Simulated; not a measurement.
# C5H12O (2-pentanol) at CCSD(T)/6-31G(d) (spherical functions)

What is the electronic atomisation energy of C5H12O (2-pentanol) at CCSD(T)/6-31G* (spherical functions)? 

Program for the calculation: unnamed code.

37 further runs of the same task are left out: 37 set aside as unsound or not needed. Runs told in other sessions of the task aren't counted.

## Step 1: The system as given

C5H12O: 18 atoms, total charge 0, spin state singlet. As SMILES, `CCCC(C)O`. The coordinates come from a PBE0-D4/def2-TZVP relaxation. This is one conformer, not always the lowest.

Some bond lengths: C1–C2 1.519 Å, C2–C3 1.520 Å, C3–C4 1.522 Å, C4–C5 1.511 Å, C4–O6 1.419 Å, C1–H7 1.092 Å, C1–H8 1.094 Å, C1–H9 1.094 Å, C2–H10 1.097 Å, C2–H11 1.094 Å, C3–H12 1.096 Å, C3–H13 1.099 Å, C4–H14 1.102 Å, C5–H15 1.091 Å, C5–H16 1.093 Å, C5–H17 1.091 Å. Some angles: C1–C2–C3 112.6°, C2–C3–C4 114.7°, C3–C4–C5 113.4°, C3–C4–O6 110.8°, C5–C4–O6 106.3°, C1–C2–H10 109.6°, C1–C2–H11 109.3°, C3–C2–H10 109.3°, C3–C2–H11 109.7°, C2–C1–H7 111.6°.

## Step 2: The energy at CCSD(T)/6-31G(d) (spherical functions)

Contents of input.yaml:

```yaml
crystal:
  periodic: [false, false, false]
  atoms:
    - {symbol: C, position_ang: [-1.011260, 2.323560, 0.036870]}
    - {symbol: C, position_ang: [-0.663540, 0.913840, 0.483510]}
    - {symbol: C, position_ang: [0.408210, 0.274130, -0.384150]}
    - {symbol: C, position_ang: [0.886710, -1.087800, 0.096660]}
    - {symbol: C, position_ang: [-0.189550, -2.148180, 0.063310]}
    - {symbol: O, position_ang: [1.943270, -1.567700, -0.720790]}
    - {symbol: H, position_ang: [-1.787470, 2.764130, 0.666550]}
    - {symbol: H, position_ang: [-0.136280, 2.978190, 0.080190]}
    - {symbol: H, position_ang: [-1.375750, 2.330480, -0.994100]}
    - {symbol: H, position_ang: [-0.323400, 0.931770, 1.525780]}
    - {symbol: H, position_ang: [-1.566830, 0.296130, 0.468850]}
    - {symbol: H, position_ang: [0.050000, 0.171700, -1.415380]}
    - {symbol: H, position_ang: [1.275450, 0.948070, -0.423340]}
    - {symbol: H, position_ang: [1.244420, -0.982250, 1.134110]}
    - {symbol: H, position_ang: [0.228800, -3.112940, 0.354670]}
    - {symbol: H, position_ang: [-0.595470, -2.242090, -0.947390]}
    - {symbol: H, position_ang: [-1.004250, -1.906330, 0.747590]}
    - {symbol: H, position_ang: [2.616940, -0.884720, -0.772930]}
basis:
  gaussian:
    orbitals: 6-31G_st_-spherical.json
scf:
  omitted_lower_state_checks: [cluster_reference, increment]
accuracy: high
correlation:
  method: ccsd_t
  frozen_orbitals: {C: 1, H: 0, O: 1}
```

The basis set 6-31G* is read from a file made from the Basis Set Exchange's data (not shown).

On the command line:

```
$ dft run input.yaml --threads 1 --pin off --max-ram 3480MiB --events-out events.jsonl --progress --plain --runs-dir runs
```

Log, shortened:

```text
Warning: RAYON_NUM_THREADS=1 ignored (pool sized by the plan → 1); use --threads N
Functional definition: HF
  name "HF"
[...]
2812 factors; integrals over basis functions are off by at most 1.0e-8 eV
[...]
mean field -7379.19535411 eV, -271.1804274654 hartree, gradient 1.5e-8 eV, S^2 0.000000; 0 other end points of the search recorded, 0 dependent functions left out
6 core orbitals not correlated: weight in the atoms' cores, before any rotation towards them, 1.000 or more for the frozen orbitals, at most 0.000 for the correlated occupied ones
reference -7379.19535411 eV, -271.1804274654 hartree; 19, 19 occupied and 83, 83 virtual orbitals, 2812 factors
second order -22.57762871 eV of doubles, -0.00000000 eV of singles
cycle   1  -23.70942594 eV  change    -1.1e0 eV  update   9.8e-2
[...]
cycle  20  -24.45710267 eV  change   3.9e-10 eV  update   1.8e-9
perturbative correction -0.64109105 eV, -0.0235596616 hartree
Total energy: -7404.29354783 eV, -272.1027690725 hartree
Checks for a lower state left out: cluster_reference, increment
```

Wall time 77 s (1 thread of Intel Xeon Platinum 8259CL at 2.50GHz (Skylake/Cascade Lake), shared host); peak memory 1.1 GiB.

## Step 3: The C atom

Contents of in.yaml:

```yaml
crystal:
  periodic: [false, false, false]
  atoms:
    - {symbol: C, position_ang: [0.000000, 0.000000, 0.000000]}
basis:
  gaussian: {orbitals: 6-31G_st_-spherical.json}
magnetization: {spin_polarized: true, initial_magnetization: 2}
correlation: {method: ccsd_t, frozen_orbitals: {C: 1}}
accuracy: high
scf: {omitted_lower_state_checks: [cluster_reference, increment]}
```

The basis set 6-31G* is read from a file made from the Basis Set Exchange's data (not shown).

Run the same way, it converges to -37.75128 Eh (log not shown).

## Step 4: The H atom: a single-point energy at UHF/6-31G(d) (spherical functions)

Contents of job.yaml:

```yaml
crystal:
  periodic: [false, false, false]
  atoms:
    - {symbol: H, position_ang: [0.000000, 0.000000, 0.000000]}
basis:
  gaussian: {orbitals: "6-31G*"}
magnetization: {spin_polarized: true, initial_magnetization: 1}
hamiltonian: {xc: hf}
accuracy: high
```

On the command line:

```
$ dft run job.yaml --threads 1 --pin off --max-ram 3480MiB --events-out events.jsonl --progress --plain --runs-dir runs
```

Log:

```text
Warning: RAYON_NUM_THREADS=1 ignored (pool sized by the plan → 1); use --threads N
[... 2 set-up lines as earlier in the session ...]
  exchange = exact_x
  correlation = 0
3 factors; integrals over basis functions are off by at most 5.4e-10 eV
mean field evaluation 1: about -13.5385 eV, gradient 1.4e0 eV
mean field evaluation 2: about -13.5385 eV, gradient 1.4e0 eV
mean field evaluation 4: about -13.5577 eV, gradient 3.5e-5 eV
mean field evaluation 8: about -13.5576 eV, gradient 2.4e-12 eV
mean field -13.55760813 eV, -0.4982329092 hartree, gradient 4.4e-8 eV, S^2 0.750000; 0 other end points of the search recorded, 0 dependent functions left out
reference -13.55760813 eV, -0.4982329092 hartree; 1, 0 occupied and 1, 2 virtual orbitals, 3 factors
Total energy: -13.55760813 eV, -0.4982329092 hartree
```

Wall time 0.04 s (1 thread of Intel Xeon Platinum 8259CL at 2.50GHz (Skylake/Cascade Lake), shared host).

## Step 5: The O atom, same level

Contents of in.yaml:

```yaml
crystal:
  periodic: [false, false, false]
  atoms:
    - {symbol: O, position_ang: [0.000000, 0.000000, 0.000000]}
basis:
  gaussian: {orbitals: 6-31G_st_-spherical.json}
magnetization: {spin_polarized: true, initial_magnetization: 2}
correlation: {method: ccsd_t, frozen_orbitals: {O: 1}}
accuracy: high
scf: {omitted_lower_state_checks: [cluster_reference, increment]}
```

The basis set 6-31G* is read from a file made from the Basis Set Exchange's data (not shown).

On the command line:

```
$ dft run in.yaml --threads 1 --pin off --max-ram 3480MiB --events-out events.jsonl --progress --plain --runs-dir runs
```

Log, shortened:

```text
Warning: RAYON_NUM_THREADS=1 ignored (pool sized by the plan → 1); use --threads N
[... 2 set-up lines as earlier in the session ...]
[...]
96 factors; integrals over basis functions are off by at most 1.4e-9 eV
[...]
mean field -2034.95402066 eV, -74.7831809179 hartree, gradient 8.0e-8 eV, S^2 2.005533; 3 other end points of the search recorded, 0 dependent functions left out
1 core orbitals not correlated: weight in the atoms' cores, before any rotation towards them, 1.000 or more for the frozen orbitals, at most 0.000 for the correlated occupied ones
reference -2034.95402066 eV, -74.7831809179 hartree; 4, 2 occupied and 9, 11 virtual orbitals, 96 factors
second order -2.58450107 eV of doubles, -0.00000000 eV of singles
cycle   1  -2.91767463 eV  change   -3.3e-1 eV  update   2.8e-2
[...]
cycle  16  -3.01308419 eV  change  -2.1e-10 eV  update  3.8e-11
perturbative correction -0.02284683 eV, -0.0008396056 hartree
Total energy: -2037.98995169 eV, -74.8947493252 hartree
Checks for a lower state left out: cluster_reference, increment
```

Run time: 0.34 s. Hardware: 1 thread of Intel Xeon Platinum 8259CL at 2.50GHz (Skylake/Cascade Lake), shared host.

## Step 6: Results

At CCSD(T)/6-31G* (spherical functions), 6 core orbitals frozen:

| quantity | value |
| --- | --- |
| molecule: total energy | -272.10277 Eh |
| molecule: correlation energy (6 core orbitals frozen) | -922.3 mEh |
| molecule: (T) correction | -23.56 mEh |
| molecule: T1 diagnostic | 0.008 |
| C atom: total energy | -37.75128 Eh |
| C atom: correlation energy (1 core orbital frozen) | -70.7 mEh |
| C atom: (T) correction | -0.92 mEh |
| C atom: ⟨S²⟩ of the reference determinant | 2.005 |
| C atom: T1 diagnostic | 0.006 |
| H atom: total energy | -0.49823 Eh |
| H atom: ⟨S²⟩ | 0.750 |
| O atom: total energy | -74.89475 Eh |
| O atom: correlation energy (1 core orbital frozen) | -111.6 mEh |
| O atom: (T) correction | -0.84 mEh |
| O atom: ⟨S²⟩ of the reference determinant | 2.006 |
| O atom: T1 diagnostic | 0.005 |
| electronic atomisation energy | 67.290 eV |

In words: Taking the molecule apart into free atoms costs 67.29 eV (6492 kJ/mol), before zero-point energy and without spin-orbit coupling. The triples (molecule) make up 2.6 % of the correlation energy. The triples (C atom) make up 1.3 % of the correlation energy. The triples (O atom) make up 0.8 % of the correlation energy.
